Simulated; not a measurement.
# ZrHg: candidate structures, part 2 of 4

2 trial structures of ZrHg are relaxed, then compared.

DFT PBE, scalar-relativistic, plane waves, PAW.

## 4. Full relaxation (candidate A)

File input.yaml:

```yaml
crystal:
  lattice:
    - [1.5930475463, 0.9197464297, 5.0992650746]
    - [-1.5930475463, 0.9197464297, 5.0992650746]
    - [0.0, -1.8394928593, 5.0992650746]
  atoms:
    - { symbol: Zr, position: [0.0, 0.0, 0.0] }
    - { symbol: Hg, position: [0.5, 0.5, 0.5] }
basis:
  ecutwfc: 420
kpoints:
  mp_grid: { grid: [24, 24, 24] }
hamiltonian:
  xc: pbe
scf:
  occupations: { method: gaussian, width: 0.1 }
output:
  forces: true
  stress: true
  eigenvalues: true
relax:
  adjacent_minimum: "off"
  f_tol: 0.01
  max_steps: 80
  cell: { stress_tol: 0.05 }
```

Launch:

```bash
dft run input.yaml --threads 1 --pin off --max-ram 2560MiB --backend cpu --events-out ev --progress --plain --runs-dir out
```

Output:

```text
Warning: RAYON_NUM_THREADS=1 ignored (pool sized by the plan → 1); use --threads N
basis.fft_grid_basis auto: the FFT boxes are laid along the combinations [[1, 0, -1], [0, 1, -1], [0, 0, 1]] of the cell's own vectors, 3.186, 3.186 and 5.421 Å long. The dense box has 24×24×40 points. Along the cell's own vectors, as sized, it would have 40×40×40, 2.78 times as many. Of the 12 symmetry operations that the crystal satisfies within crystal.symmetry.tolerance (time reversal apart; of a slab, those that keep its plane) the dense box along the cell's own vectors carries 12, and the one as laid loses 8 of those. basis.fft_grid_basis: typed keeps the cell's own vectors: state it where this run's energies or levels are differenced outside the engine with another run's, or held beside a run that keeps those vectors.
Engine: dft, aarch64-unknown-linux-gnu
Pseudopotentials: kind: paw
Pseudopotential: Zr, paw, valence charge 12, recommended cutoff 420 eV (normal), Zr.paw
Pseudopotential: Hg, paw, valence charge 20, recommended cutoff 420 eV (normal), Hg.paw
Functional definition: PBE
  parameter kappa = 0.804
  parameter beta = 0.06672455060314922
  exchange = pbe_x(kappa = kappa, mu = beta*pi^2/3)
  correlation = pbe_c(beta = beta)
Crystal: 2 atoms, lattice volume = 44.829 Å³
Basis set: ecut = 420 eV, 863 PW (Γ), FFT grids on a1−a3, a2−a3, a3, exchange–correlation on 48×48×80 points (8 copies of the dense FFT grid, shifted against one another)
Bands: 20, of which v1, the nominal top of the filled ones, is band 16 counted from 1 (15 counted from 0)
Symmetry: 12 space group operations
Space group: R-3m (ITA 166), of the structure as read, at distance tolerance 3.6e-5 Å
k-points: 1313 of 13824
Non-local potential: Zr, projectors of the file, l = 0: 3, l = 1: 2, l = 2: 2, l = 3: 2
Non-local potential: Hg, projectors of the file, l = 0: 3, l = 1: 2, l = 2: 2, l = 3: 1
PAW form: soft (Blöchl's): semilocal exchange-correlation on the pseudo side does not see the compensation charge
PAW one-centre angular grid: Zr, 590 points (default); XC on 64 Gauss nodes
PAW one-centre angular grid: Hg, 590 points (default); XC on 64 Gauss nodes
Initial density: superposition of atomic densities (neutral atoms: chi_scale 0, normalization atom), corrected by the library's trained network
Initial wavefunctions: pseudopotential atomic-orbital guess
Functional: x = pbe(κ = 0.804, μ = 0.2195149727645171), c = pbe(β = 0.06672455060314922)
SCF iter   1: F=—  HF=-17997.415628 eV  |F-HF|=—  |Δ(HF+E_count)|=         —  Δρ=2.68e-3  dr2=8.90e-3  ethr=1.77e-3  ⟨swp⟩=4.1  Hψ=100596  notcnv=0
preconditioner: auto → Kerker (q_TF=auto, 2.579 Å⁻¹)  [metal: Δε(μ)=0.000 eV  Ē_g=7.757 eV  σ=0.100 eV  W_gap=0.00  n_scr=16 (ndim 8)  ℏωp=22.2 eV  f_vac=0.000  D(μ)=1.93/eV (n_scr^D=16)]
SCF iter   2: F=—  HF=-17997.415423 eV  |F-HF|=—  |Δ(HF+E_count)|=   2.05e-4  Δρ=1.60e-3  dr2=3.32e-3  ethr=2.78e-5  ⟨swp⟩=1.6  Hψ=37696  notcnv=0
SCF iter   3: F=—  HF=-17997.414877 eV  |F-HF|=—  |Δ(HF+E_count)|=   5.46e-4  Δρ=2.83e-4  dr2=4.96e-5  ethr=1.04e-5  ⟨swp⟩=2.0  Hψ=29462  notcnv=0
SCF iter   4: F=—  HF=-17997.414867 eV  |F-HF|=—  |Δ(HF+E_count)|=   1.04e-5  Δρ=8.93e-5  dr2=6.73e-6  ethr=1.55e-7  ⟨swp⟩=2.1  Hψ=38006  notcnv=0
SCF iter   5: F=—  HF=-17997.414866 eV  |F-HF|=—  |Δ(HF+E_count)|=   9.33e-7  Δρ=2.69e-5  dr2=4.21e-7  ethr=2.10e-8  ⟨swp⟩=2.3  Hψ=38856  notcnv=0
SCF iter   6: F=-17997.414866 eV  HF=-17997.414866 eV  |F-HF|=1.09e-11  |Δ(HF+E_count)|=   5.58e-8  Δρ=6.82e-6  dr2=2.14e-8  ethr=3.13e-10  ⟨swp⟩=4.6  Hψ=94822  notcnv=0
SCF 1 converged in 6 iterations: F = -17997.414866 eV  dr2 = 2.14e-8
relax step   1: F+E_penalty+E_count = -17997.41486569 eV  Δ(F+E_penalty+E_count) = +0.000e0 eV  max|allowed force component| = 5.259e-29 eV/Å  Δτ_max = 0.0000 Å  P = -0.181 GPa  Ω = 44.829 Å³  (6 SCF iters, dr2 threshold 1.00e-7 eV, accepted)
Crystal: 2 atoms, lattice volume = 44.652 Å³
Basis set: ecut = 420 eV, 881 PW (Γ), FFT grids on a1−a3, a2−a3, a3, exchange–correlation on 48×48×80 points (8 copies of the dense FFT grid, shifted against one another)
Initial density: handed on by an earlier stage of this run
Initial wavefunctions: those handed on with the density
iter 1 solved again at ethr=1.51e-6 eV; its pass at ethr=3.10e-3 eV (dr2=4.84e-4 eV) is discarded
SCF iter   1: F=—  HF=-17997.415559 eV  |F-HF|=—  |Δ(HF+E_count)|=         —  Δρ=7.25e-4  dr2=4.55e-4  ethr=1.51e-6  ⟨swp⟩=2.0  Hψ=145717  notcnv=0
preconditioner: auto → Kerker (q_TF=auto, 2.581 Å⁻¹)  [metal: Δε(μ)=0.002 eV  Ē_g=7.705 eV  σ=0.100 eV  W_gap=0.01  n_scr=16 (ndim 8)  ℏωp=22.2 eV  f_vac=0.000  D(μ)=1.92/eV (n_scr^D=16)]
SCF iter   2: F=—  HF=-17997.415479 eV  |F-HF|=—  |Δ(HF+E_count)|=   7.97e-5  Δρ=3.46e-4  dr2=1.02e-4  ethr=1.42e-6  ⟨swp⟩=1.8  Hψ=33254  notcnv=0
SCF iter   3: F=—  HF=-17997.415458 eV  |F-HF|=—  |Δ(HF+E_count)|=   2.17e-5  Δρ=1.15e-4  dr2=6.74e-6  ethr=3.18e-7  ⟨swp⟩=2.1  Hψ=34299  notcnv=0
SCF iter   4: F=—  HF=-17997.415457 eV  |F-HF|=—  |Δ(HF+E_count)|=   4.30e-7  Δρ=2.00e-5  dr2=2.59e-7  ethr=2.11e-8  ⟨swp⟩=2.5  Hψ=40419  notcnv=0
SCF iter   5: F=-17997.415457 eV  HF=-17997.415457 eV  |F-HF|=1.61e-8  |Δ(HF+E_count)|=   3.00e-8  Δρ=6.53e-6  dr2=2.55e-8  ethr=6.25e-10  ⟨swp⟩=4.0  Hψ=85768  notcnv=0
SCF 2 converged in 5 iterations: F = -17997.415457 eV  dr2 = 2.55e-8
relax step   2: F+E_penalty+E_count = -17997.41545707 eV  Δ(F+E_penalty+E_count) = -5.914e-4 eV  max|allowed force component| = 2.630e-31 eV/Å  Δτ_max = 0.0000 Å  P = +0.277 GPa  Ω = 44.652 Å³  energy of the carried Pulay correction = +4.439e-5 eV  (5 SCF iters, dr2 threshold 2.00e-7 eV, accepted)
Crystal: 2 atoms, lattice volume = 44.894 Å³
iter 1 solved again at ethr=6.39e-6 eV; its pass at ethr=3.10e-3 eV (dr2=2.04e-3 eV) is discarded
SCF iter   1: F=—  HF=-17997.415994 eV  |F-HF|=—  |Δ(HF+E_count)|=         —  Δρ=9.92e-4  dr2=1.95e-3  ethr=6.39e-6  ⟨swp⟩=2.2  Hψ=131629  notcnv=0
preconditioner: auto → Kerker (q_TF=auto, 2.579 Å⁻¹)  [metal: Δε(μ)=0.000 eV  Ē_g=7.719 eV  σ=0.100 eV  W_gap=0.00  n_scr=16 (ndim 8)  ℏωp=22.2 eV  f_vac=0.000  D(μ)=2.00/eV (n_scr^D=22)]
SCF iter   2: F=—  HF=-17997.415722 eV  |F-HF|=—  |Δ(HF+E_count)|=   2.72e-4  Δρ=5.22e-4  dr2=5.83e-4  ethr=6.09e-6  ⟨swp⟩=1.1  Hψ=26425  notcnv=0
SCF iter   3: F=—  HF=-17997.415587 eV  |F-HF|=—  |Δ(HF+E_count)|=   1.35e-4  Δρ=1.33e-4  dr2=3.25e-5  ethr=1.82e-6  ⟨swp⟩=1.8  Hψ=27972  notcnv=0
SCF iter   4: F=—  HF=-17997.415576 eV  |F-HF|=—  |Δ(HF+E_count)|=   1.10e-5  Δρ=5.65e-5  dr2=1.55e-6  ethr=1.01e-7  ⟨swp⟩=2.0  Hψ=29966  notcnv=0
SCF iter   5: F=-17997.415576 eV  HF=-17997.415576 eV  |F-HF|=1.89e-8  |Δ(HF+E_count)|=   4.02e-7  Δρ=1.75e-5  dr2=1.11e-7  ethr=6.25e-10  ⟨swp⟩=4.9  Hψ=105518  notcnv=0
SCF 3 converged in 5 iterations: F = -17997.415576 eV  dr2 = 1.11e-7
relax step   3: F+E_penalty+E_count = -17997.41557606 eV  Δ(F+E_penalty+E_count) = -1.190e-4 eV  max|allowed force component| = 1.893e-29 eV/Å  Δτ_max = 0.0000 Å  P = -0.107 GPa  Ω = 44.894 Å³  energy of the carried Pulay correction = -5.851e-6 eV  (5 SCF iters, dr2 threshold 2.00e-7 eV, accepted)
Crystal: 2 atoms, lattice volume = 44.826 Å³
iter 1 solved again at ethr=5.03e-7 eV; its pass at ethr=3.10e-3 eV (dr2=1.61e-4 eV) is discarded
SCF iter   1: F=—  HF=-17997.415655 eV  |F-HF|=—  |Δ(HF+E_count)|=         —  Δρ=2.81e-4  dr2=1.54e-4  ethr=5.03e-7  ⟨swp⟩=2.0  Hψ=128119  notcnv=0
preconditioner: auto → Kerker (q_TF=auto, 2.579 Å⁻¹)  [metal: Δε(μ)=0.003 eV  Ē_g=7.690 eV  σ=0.100 eV  W_gap=0.02  n_scr=16 (ndim 8)  ℏωp=22.2 eV  f_vac=0.000  D(μ)=1.95/eV (n_scr^D=16)]
SCF iter   2: F=—  HF=-17997.415638 eV  |F-HF|=—  |Δ(HF+E_count)|=   1.69e-5  Δρ=1.49e-4  dr2=4.60e-5  ethr=4.81e-7  ⟨swp⟩=1.1  Hψ=26445  notcnv=0
SCF iter   3: F=—  HF=-17997.415626 eV  |F-HF|=—  |Δ(HF+E_count)|=   1.25e-5  Δρ=3.64e-5  dr2=2.42e-6  ethr=1.44e-7  ⟨swp⟩=1.9  Hψ=28027  notcnv=0
SCF iter   4: F=—  HF=-17997.415623 eV  |F-HF|=—  |Δ(HF+E_count)|=   3.27e-6  Δρ=1.53e-5  dr2=1.18e-7  ethr=7.55e-9  ⟨swp⟩=2.3  Hψ=34935  notcnv=0
SCF iter   5: F=-17997.415623 eV  HF=-17997.415623 eV  |F-HF|=3.86e-10  |Δ(HF+E_count)|=   3.04e-8  Δρ=4.53e-6  dr2=7.53e-9  ethr=1.26e-10  ⟨swp⟩=4.0  Hψ=83876  notcnv=0
SCF 4 converged in 5 iterations: F = -17997.415623 eV  dr2 = 7.53e-9
relax step   4: F+E_penalty+E_count = -17997.41562262 eV  Δ(F+E_penalty+E_count) = -4.656e-5 eV  max|allowed force component| = 8.415e-30 eV/Å  Δτ_max = 0.0000 Å  P = -0.001 GPa  Ω = 44.826 Å³  energy of the carried Pulay correction = +8.218e-6 eV  (5 SCF iters, dr2 threshold 4.04e-8 eV, accepted)
Initial wavefunctions: pseudopotential atomic-orbital guess (no wavefunctions were taken with the density)
iter 1 solved again at ethr=1.12e-8 eV; its pass at ethr=3.10e-3 eV (dr2=3.60e-6 eV) is discarded
SCF iter   1: F=—  HF=-17997.415577 eV  |F-HF|=—  |Δ(HF+E_count)|=         —  Δρ=1.48e-4  dr2=2.22e-7  ethr=1.12e-8  ⟨swp⟩=3.0  Hψ=177732  notcnv=0
preconditioner: auto → Kerker (q_TF=auto, 2.579 Å⁻¹)  [metal: Δε(μ)=0.000 eV  Ē_g=7.699 eV  σ=0.100 eV  W_gap=0.00  n_scr=16 (ndim 8)  ℏωp=22.2 eV  f_vac=0.000  D(μ)=1.96/eV (n_scr^D=22)]
SCF iter   2: F=—  HF=-17997.415604 eV  |F-HF|=—  |Δ(HF+E_count)|=   2.77e-5  Δρ=7.52e-5  dr2=5.88e-8  ethr=6.93e-10  ⟨swp⟩=1.0  Hψ=26260  notcnv=0
SCF iter   3: F=—  HF=-17997.415614 eV  |F-HF|=—  |Δ(HF+E_count)|=   9.96e-6  Δρ=8.38e-7  dr2=4.23e-10  ethr=1.84e-10  ⟨swp⟩=1.3  Hψ=26638  notcnv=0
SCF iter   4: F=—  HF=-17997.415614 eV  |F-HF|=—  |Δ(HF+E_count)|=  1.27e-10  Δρ=2.54e-7  dr2=4.32e-11  ethr=1.00e-12  ⟨swp⟩=6.0  Hψ=120977  notcnv=0
SCF iter   5: F=-17997.415614 eV  HF=-17997.415614 eV  |F-HF|=3.64e-12  |Δ(HF+E_count)|=    0.00e0  Δρ=6.41e-8  dr2=1.88e-12  ethr=1.00e-12  ⟨swp⟩=5.0  Hψ=104544  notcnv=0
SCF 5 converged in 5 iterations: F = -17997.415614 eV  dr2 = 1.88e-12
relax step   5: F+E_penalty+E_count = -17997.41561418 eV  Δ(F+E_penalty+E_count) = +8.439e-6 eV  max|allowed force component| = 2.524e-28 eV/Å  Δτ_max = 0.0000 Å  P = -0.001 GPa  Ω = 44.826 Å³  stress off target by 1.49e-3 GPa  SCF on the basis re-selected at this cell (its energy is not comparable with the rows above)  (5 SCF iters)
basis re-selected at this cell: Δ(F+E_penalty+E_count) = +8.439e-6 eV, ΔP = +0.000 GPa vs the last step (what re-selecting the basis moved, of the pressure what is left beyond the Pulay correction that the steps carried, after the strain that the cell walked since its last selection, with what the two solves' SCF thresholds leave and, on support functions, any second-order correction that the steps lacked; it is no measure of the basis error at this ecutwfc). This SCF's stress stands 1.49e-3 GPa from its target on what of the cell is left free (relax.cell.stress_tol is 5.00e-2 GPa) and its largest allowed force component is 2.52e-28 eV/Å (relax.f_tol is 1.00e-2 eV/Å): within both
SCF converged after 5 iterations
Free energy (F): -17997.415614 eV
Harris-Foulkes:  -17997.415614 eV  (|F-HF|=3.64e-12)
Internal energy: -17997.405809 eV  (E = F + TS)
E sigma→0 (E₀):  -17997.410711 eV
Entropy (-TS):   -0.009805 eV (-4.903 meV/atom)
Fermi energy:    15.277985 eV
--- Per-component energies (eV) ---
  E_band       = -466.239131
  E_kinetic    = 936.024909
  E_local      = -3287.028362  (includes V_loc(G=0)·N_el)
  E_nonlocal   = 150.588628
  E_hartree    = 1354.266416
  E_xc         = -382.831110
  E_vxc        = -454.298731  (∫ρ·V_xc dr)
  E_paw        = -12897.199627  (= ΣΔE_a)
  E_vpaw       = -520.059447  (= ΣTr[D̂ρ^β])
  E_aug_tail   = 0.000958  (compensation charges beyond the density's cutoff)
  E_ewald      = -3871.227621
  E_smearing   = -0.009805  (= −TS)
  E_closure    = 0.000000  (closes the sum)
  Σ components = -17997.415614   (vs F -17997.415614, Δ=0.00e0)
--- Forces (eV/Å), atoms counted from 1 ---
  atom   1  Zr    -0.00000000     0.00000000     0.00000000
  atom   2  Hg    -0.00000000     0.00000000     0.00000000
  max |Σ_I F_I| component: 5.72e-28 eV/Å
--- Stress (GPa, compression-positive) ---
       -0.001494      -0.000000      -0.000000
       -0.000000      -0.001494       0.000000
       -0.000000       0.000000       0.001373
  P = ⅓ Tr σ = -0.0005 GPa (-0.005 kbar)
--- Band table (eV; the first three rows and the last of 1313) ---
  k-point 0: bands = ["-99.8248", "-48.2571", "-48.2267", "-48.2267", "-33.6422", "-11.8164", "-11.2099", "-11.2099", "6.7238", "7.7824", "8.0899", "8.0899", "8.6407", "8.6407", "13.3303", "14.8801", "16.6694", "16.6694", "18.8281", "18.8281"]
  k-point 1: bands = ["-99.8248", "-48.2571", "-48.2272", "-48.2268", "-33.6407", "-11.8146", "-11.2231", "-11.2129", "6.7669", "7.7971", "8.0820", "8.1068", "8.6236", "8.6386", "13.3691", "14.8639", "16.6150", "16.7137", "18.8000", "18.8606"]
  k-point 2: bands = ["-99.8248", "-48.2569", "-48.2287", "-48.2272", "-33.6360", "-11.8092", "-11.2616", "-11.2216", "6.8931", "7.8404", "8.0613", "8.1567", "8.5744", "8.6326", "13.4808", "14.8181", "16.4646", "16.8458", "18.7181", "18.9484"]
  k-point 1312: bands = ["-99.8248", "-48.2572", "-48.2267", "-48.2267", "-33.6417", "-11.8303", "-11.2105", "-11.2105", "7.0643", "8.1132", "8.1132", "8.6671", "8.6891", "8.6891", "10.7911", "14.7889", "16.4858", "16.4858", "18.5192", "18.5192"]
--- Relaxed structure (4 steps of the walk, 4 accepted, 1 SCFs on fresh bases) ---
  F+E_penalty+E_count = -17997.41561418 eV   max|allowed force component| = 2.524e-28 eV/Å   (the final SCF, on the basis selected at the relaxed cell)
  cell:  # Å, volume = 44.8260 Å³
    - [1.5991788913357003, 0.923286363411572, 5.059936030441243]
    - [-1.5991788913357003, 0.923286363411572, 5.059936030441243]
    - [1.0454851285244294e-33, -1.8465727267735292, 5.059936030450295]
  atoms:
    - { symbol: Zr, position: [3.974866946191599e-36, -1.0624642498203777e-36, -2.9062554348365554e-36] }
    - { symbol: Hg, position: [0.4999999999999999, 0.4999999999999999, 0.4999999999999999] }
```

It took 3.8 min on 1 thread of Arm Neoverse V2, shared host; peak memory 1.2 GiB.

Relaxation path:

| step | E - E(step 1) (eV/cell) | largest force component (eV/Å) | pressure (GPa) | volume (Å³) |
| --- | --- | --- | --- | --- |
| 1 | 0.0000 | 0.0000 | -0.18 | 44.83 |
| 2 | -0.0006 | 0.0000 | 0.28 | 44.65 |
| 3 | -0.0007 | 0.0000 | -0.11 | 44.89 |
| 4 | -0.0008 | 0.0000 | 0.00 | 44.83 |
| 5 | -0.0007 | 0.0000 | 0.00 | 44.83 |

Step 1 is the start. Step 5 repeats the geometry before it on a plane-wave basis chosen anew for that cell, so its energy need not be comparable with the rows above.

Lengths and angles in the start's conventional setting:

|  | before | after | change |
| --- | --- | --- | --- |
| a (Å) | 3.186 | 3.198 | +0.4 % |
| b (Å) | 3.186 | 3.198 | +0.4 % |
| c (Å) | 15.298 | 15.180 | -0.8 % |
| volume (Å³/atom) | 22.41 | 22.41 | 0.0 % |
| shortest distance (Å) | 3.144 | 3.132 | -0.4 % |
| space group (0.01 Å) | R-3m | R-3m | same |

The run keeps the 12 symmetry operations of the start, so it could not have lowered the symmetry.

## 5. Candidate B: NaTl (B32) type (Fd-3m, No. 227)

Symmetry: Fd-3m, No. 227, cubic system. The conventional cell has a = 6.999 Å, b = 6.999 Å, c = 6.999 Å, α = 90.00°, β = 90.00°, γ = 90.00°. Zr (site symmetry -43m) is surrounded by 4 Zr at 3.03 Å and 4 Hg at 3.03 Å. Around Hg (site symmetry -43m) lie 4 Zr at 3.03 Å and 4 Hg at 3.03 Å.

```
CELL_PARAMETERS angstrom
0.00000 3.49962 3.49962
3.49962 0.00000 3.49962
3.49962 3.49962 0.00000
ATOMIC_POSITIONS crystal
Zr 0.50000 0.50000 0.50000
Zr 0.75000 0.75000 0.75000
Hg 0.00000 0.00000 0.00000
Hg 0.25000 0.25000 0.25000
```

## 6. Quick check of gap, pressure and forces (candidate B)

File input.yaml:

```yaml
crystal:
  lattice:
    - [0.0, 3.4996236255, 3.4996236255]
    - [3.4996236255, 0.0, 3.4996236255]
    - [3.4996236255, 3.4996236255, 0.0]
  atoms:
    - { symbol: Zr, position: [0.5, 0.5, 0.5] }
    - { symbol: Zr, position: [0.75, 0.75, 0.75] }
    - { symbol: Hg, position: [0.0, 0.0, 0.0] }
    - { symbol: Hg, position: [0.25, 0.25, 0.25] }
basis:
  ecutwfc: 420
kpoints:
  mp_grid: { grid: [4, 4, 4] }
hamiltonian:
  xc: pbe
scf:
  occupations: { method: gaussian, width: 0.1 }
  lower_state_search: "off"
output:
  forces: true
  stress: true
  eigenvalues: true
```

Launch:

```bash
dft run input.yaml --threads 1 --pin off --max-ram 2560MiB --backend cpu --events-out ev --progress --plain --runs-dir out
```

Output (excerpt; [...] marks lines left out):

```text
Warning: RAYON_NUM_THREADS=1 ignored (pool sized by the plan → 1); use --threads N
[...]
Pseudopotentials: kind: paw
Pseudopotential: Zr, paw, valence charge 12, recommended cutoff 420 eV (normal), Zr.paw
Pseudopotential: Hg, paw, valence charge 20, recommended cutoff 420 eV (normal), Hg.paw
Functional definition: PBE
[...]
Crystal: 4 atoms, lattice volume = 85.722 Å³
[...]
--- Forces (eV/Å), atoms counted from 1 ---
  atom   1  Zr     0.00000000     0.00000000    -0.00000000
  atom   2  Zr    -0.00000000    -0.00000000    -0.00000000
  atom   3  Hg    -0.00000000     0.00000000    -0.00000000
  atom   4  Hg     0.00000000    -0.00000000    -0.00000000
[...]
--- Stress (GPa, compression-positive) ---
        3.021466       0.000000       0.000000
        0.000000       3.021466      -0.000000
        0.000000       0.000000       3.021466
  P = ⅓ Tr σ = 3.0215 GPa (30.215 kbar)
--- Band table (eV; the first three rows and the last of 8) ---
[...]
```

Run time: 1.5 s. Hardware: 1 thread of Arm Neoverse V2, shared host; peak memory 0.33 GiB.

From the probe: pressure 3.0 GPa, largest force 0.00 eV/Å, gap on this mesh none (metal). By this gap the next run takes a mesh of 12×12×12.

[end of part 2 of 4]
